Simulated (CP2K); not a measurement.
**GFN2-xTB run of SiAsH5 (AsH2(SiH3))**

What is the vertical electron affinity of SiAsH5 (AsH2(SiH3)) at GFN2-xTB? 

The calculation is run with CP2K 2026.2.

1 further run of the same task is left out (set aside as unsound or not needed).

### Step 1. The molecule

SiAsH5 has 7 atoms, charge 0, and is taken as a singlet. As SMILES, `[H][As]([H])[SiH3]`. Geometry: a GFN2-xTB relaxation, a rough one for these elements and not checked as a minimum.

Bond lengths: As1–Si4 2.324 Å, As1–H2 1.501 Å, As1–H3 1.501 Å, Si4–H5 1.468 Å, Si4–H6 1.469 Å, Si4–H7 1.468 Å. Angles: As1–Si4–H5 114.9°, As1–Si4–H6 109.8°, As1–Si4–H7 109.9°, H2–As1–Si4 92.5°, H3–As1–Si4 92.8°, H5–Si4–H6 107.2°, H5–Si4–H7 107.2°, H6–Si4–H7 107.6°, H2–As1–H3 89.5°.

### Step 2. Energy and gradient at GFN2-xTB

The input, job.inp:

```
&GLOBAL
  PROJECT job
  RUN_TYPE ENERGY_FORCE
  PRINT_LEVEL MEDIUM
&END GLOBAL

&FORCE_EVAL
  METHOD QS
  &DFT
    &QS
      METHOD XTB
      EPS_DEFAULT 1.0E-10
      &XTB
        GFN_TYPE TBLITE
        &TBLITE
          METHOD GFN2
        &END TBLITE
        CHECK_ATOMIC_CHARGES F
      &END XTB
    &END QS
    # no periodic images
    &POISSON
      PERIODIC NONE
      POISSON_SOLVER ANALYTIC
    &END POISSON
    # self-consistent field
    &SCF
      SCF_GUESS ATOMIC
      EPS_SCF 1.0E-07
      MAX_SCF 150
      ADDED_MOS 2
      &DIAGONALIZATION
        ALGORITHM STANDARD
      &END DIAGONALIZATION
      &MIXING
        METHOD DIRECT_P_MIXING
        ALPHA 0.4
      &END MIXING
      &SMEAR ON
        METHOD FERMI_DIRAC
        ELECTRONIC_TEMPERATURE [K] 300
      &END SMEAR
    &END SCF
    # extra output
    &PRINT
      &MOMENTS
        PERIODIC F
        REFERENCE COM
        MAX_MOMENT 1
      &END MOMENTS
      &MO ON
        ENERGIES T
        OCCUPATION_NUMBERS T
        NDIGITS 6
        &EACH
          QS_SCF 0
        &END EACH
        ADD_LAST NUMERIC
      &END MO
      &HIRSHFELD OFF
      &END HIRSHFELD
    &END PRINT
  &END DFT
  # structure
  &SUBSYS
    # box in angstrom
    &CELL
      ABC 11.6 12 10.7
      PERIODIC NONE
    &END CELL
    &COORD
      As     0.562500     1.024830     1.041640
      H      1.802470     1.000380     0.195280
      H     -0.019330     2.071580     0.136890
      Si    -0.413020    -0.711920    -0.154760
      H     -0.455730    -0.513330    -1.608510
      H     -1.796270    -0.911000     0.297770
      H      0.319370    -1.960540     0.091680
    &END COORD
    &TOPOLOGY
      &CENTER_COORDINATES
      &END CENTER_COORDINATES
    &END TOPOLOGY
  &END SUBSYS
  # extra output
  &PRINT
    &FORCES ON
    &END FORCES
  &END PRINT
&END FORCE_EVAL
```

Run with:

```sh
OMP_NUM_THREADS=1 cp2k.psmp -i job.inp -o job.out
```

What it wrote:

```text
CP2K| version string:                                       CP2K version 2026.2
[...]
 GLOBAL| Method name                                                        CP2K
[...]
 GLOBAL| Run type                                                   ENERGY_FORCE
[...]
                             - Atoms:                                          7
[...]
                             - Spherical basis functions:                     23
[...]
 Number of electrons:                                                         14
[...]
  *** SCF run converged in    19 steps ***
[...]
  Fermi energy:                                                -0.22770685364627
[...]
 TB_DIPOLE| Moment [Debye]         -0.27829612      -0.44373166       0.10772931
 TB_DIPOLE| Derivative [a.u.]       0.00000000       0.00000000       0.00000000
[...]
 ENERGY| Total FORCE_EVAL ( QS ) energy [hartree]             -6.639703435060248
 FORCES| Atomic forces [hartree/bohr]
 FORCES|   Atom     x               y               z               |f|
 FORCES|      1 -3.68262624E-05 -3.28206916E-04  1.15096113E-04   3.49747150E-04
 FORCES|      2 -1.70527468E-04  1.16148305E-04 -1.56006079E-04   2.58665697E-04
 FORCES|      3  3.42636108E-05  2.21898885E-05 -3.11940112E-05   5.13756023E-05
 FORCES|      4  6.39641863E-05  9.43113664E-05 -1.15351275E-04   1.62147980E-04
 FORCES|      5  7.57314723E-05  3.08934225E-05 -2.34629348E-06   8.18239851E-05
 FORCES|      6 -1.46611333E-05  1.39226460E-04  4.35426650E-05   1.46611458E-04
 FORCES|      7  4.80555941E-05 -7.45625262E-05  1.46258880E-04   1.71057214E-04
 FORCES| Sum    -2.94564178E-17  1.15874107E-17  5.72187697E-17
 FORCES| Total atomic force                                       6.53906433E-17
[...]
```

Run time: 0.86 s. Hardware: 1 thread of Intel Xeon 6975P-C (Granite Rapids), shared host; peak memory 0.19 GiB.

### Step 3. The doublet anion

The input, molecule.inp:

```
&GLOBAL
 PROJECT_NAME molecule
 RUN_TYPE ENERGY_FORCE
 PRINT_LEVEL MEDIUM
&END GLOBAL

&FORCE_EVAL
 METHOD QS
 &DFT
  CHARGE -1
  MULTIPLICITY 2
  SPIN_POLARIZED T
  &QS
   METHOD XTB
   EPS_DEFAULT 1.0E-10
   &XTB
    GFN_TYPE TBLITE
    &TBLITE
     METHOD GFN2
    &END TBLITE
    CHECK_ATOMIC_CHARGES F
   &END XTB
  &END QS
  &POISSON
   PERIODIC NONE
   POISSON_SOLVER ANALYTIC
  &END POISSON
  &SCF
   SCF_GUESS ATOMIC
   EPS_SCF 1.0E-07
   MAX_SCF 150
   ADDED_MOS 8
   &DIAGONALIZATION
    ALGORITHM STANDARD
   &END DIAGONALIZATION
   &MIXING
    METHOD DIRECT_P_MIXING
    ALPHA 0.4
   &END MIXING
  &END SCF
  &PRINT
   &MOMENTS
    PERIODIC F
    REFERENCE COM
    MAX_MOMENT 1
   &END MOMENTS
   &MO ON
    ENERGIES T
    OCCUPATION_NUMBERS T
    NDIGITS 6
    &EACH
     QS_SCF 0
    &END EACH
    ADD_LAST NUMERIC
   &END MO
   &HIRSHFELD OFF
   &END HIRSHFELD
  &END PRINT
 &END DFT
 &SUBSYS
  &CELL
   ABC [angstrom] 11.6 12 10.7
   PERIODIC NONE
  &END CELL
  &COORD
   As     0.562500     1.024830     1.041640
   H      1.802470     1.000380     0.195280
   H     -0.019330     2.071580     0.136890
   Si    -0.413020    -0.711920    -0.154760
   H     -0.455730    -0.513330    -1.608510
   H     -1.796270    -0.911000     0.297770
   H      0.319370    -1.960540     0.091680
  &END COORD
  &TOPOLOGY
   &CENTER_COORDINATES
   &END CENTER_COORDINATES
  &END TOPOLOGY
 &END SUBSYS
 &PRINT
  &FORCES ON
  &END FORCES
 &END PRINT
&END FORCE_EVAL
```

Run with:

```sh
OMP_NUM_THREADS=1 cp2k.psmp -i molecule.inp -o molecule.out
```

What it wrote:

```text
CP2K| version string:                                       CP2K version 2026.2
[...]
 GLOBAL| Method name                                                        CP2K
[...]
 GLOBAL| Run type                                                   ENERGY_FORCE
[...]
                             - Atoms:                                          7
[...]
                             - Spherical basis functions:                     23
[...]
 Number of electrons:                                                          8
[...]
  *** SCF run converged in    29 steps ***
[...]
  Fermi energy:                                                 0.02187457440356
[...]
 TB_DIPOLE| Moment [Debye]          0.78094929       1.30912995       2.56456078
 TB_DIPOLE| Derivative [a.u.]       0.00000000       0.00000000       0.00000000
[...]
 ENERGY| Total FORCE_EVAL ( QS ) energy [hartree]             -6.726676158369033
 FORCES| Atomic forces [hartree/bohr]
 FORCES|   Atom     x               y               z               |f|
 FORCES|      1 -2.34916657E-02 -5.39883727E-02  3.48702142E-02   6.84290478E-02
 FORCES|      2  2.01238178E-02  1.12216489E-02 -1.85010444E-02   2.95496547E-02
 FORCES|      3 -5.13335022E-04  3.24617081E-02 -3.14598575E-02   4.52078383E-02
 FORCES|      4  3.16778719E-03  5.06905592E-02  2.61724426E-02   5.71363669E-02
 FORCES|      5  2.29102766E-03 -5.59022634E-03 -8.40752586E-03   1.03530638E-02
 FORCES|      6 -6.73294218E-03 -1.31680064E-02  2.53386871E-03   1.50049790E-02
 FORCES|      7  5.15531024E-03 -2.16273108E-02 -5.20809780E-03   2.28351062E-02
 FORCES| Sum     5.98479599E-17 -3.46944695E-18  7.71951947E-17
 FORCES| Total atomic force                                       9.77390068E-17
[...]
```

It took 0.9 s on 1 thread of Intel Xeon 6975P-C (Granite Rapids), shared host; peak memory 0.19 GiB.

### Step 4. Outcome

Level: GFN2-xTB.

| quantity | value |
| --- | --- |
| singlet SiAsH5: total energy | -6.63970 Eh |
| singlet SiAsH5: dipole moment (from atomic charges alone) | 0.53 D |
| singlet SiAsH5: HOMO energy | -10.10 eV |
| singlet SiAsH5: LUMO energy | -5.28 eV |
| singlet SiAsH5: HOMO–LUMO gap | 4.82 eV |
| singlet SiAsH5: largest force on an atom | 0.018 eV/Å |
| doublet anion: total energy | -6.72668 Eh |
| doublet anion: HOMO energy (highest over α and β) | 0.49 eV |
| doublet anion: LUMO energy (lowest over α and β) | 0.70 eV |
| doublet anion: largest force on an atom | 3.519 eV/Å |
| vertical electron affinity (to the doublet anion) | 2.367 eV |

In words: A minimal valence basis can't be trusted even for the sign of an electron affinity. xTB total energies overstate such differences by several eV unless an empirical shift is taken off; none is applied here. The dipole (singlet SiAsH5) comes from point charges on the atoms alone, without atomic dipoles, so it is partial. The HOMO (doublet anion) lies at positive energy, 0.49 eV: the electron is unbound at this level or held by a compact basis; values depend on the basis.
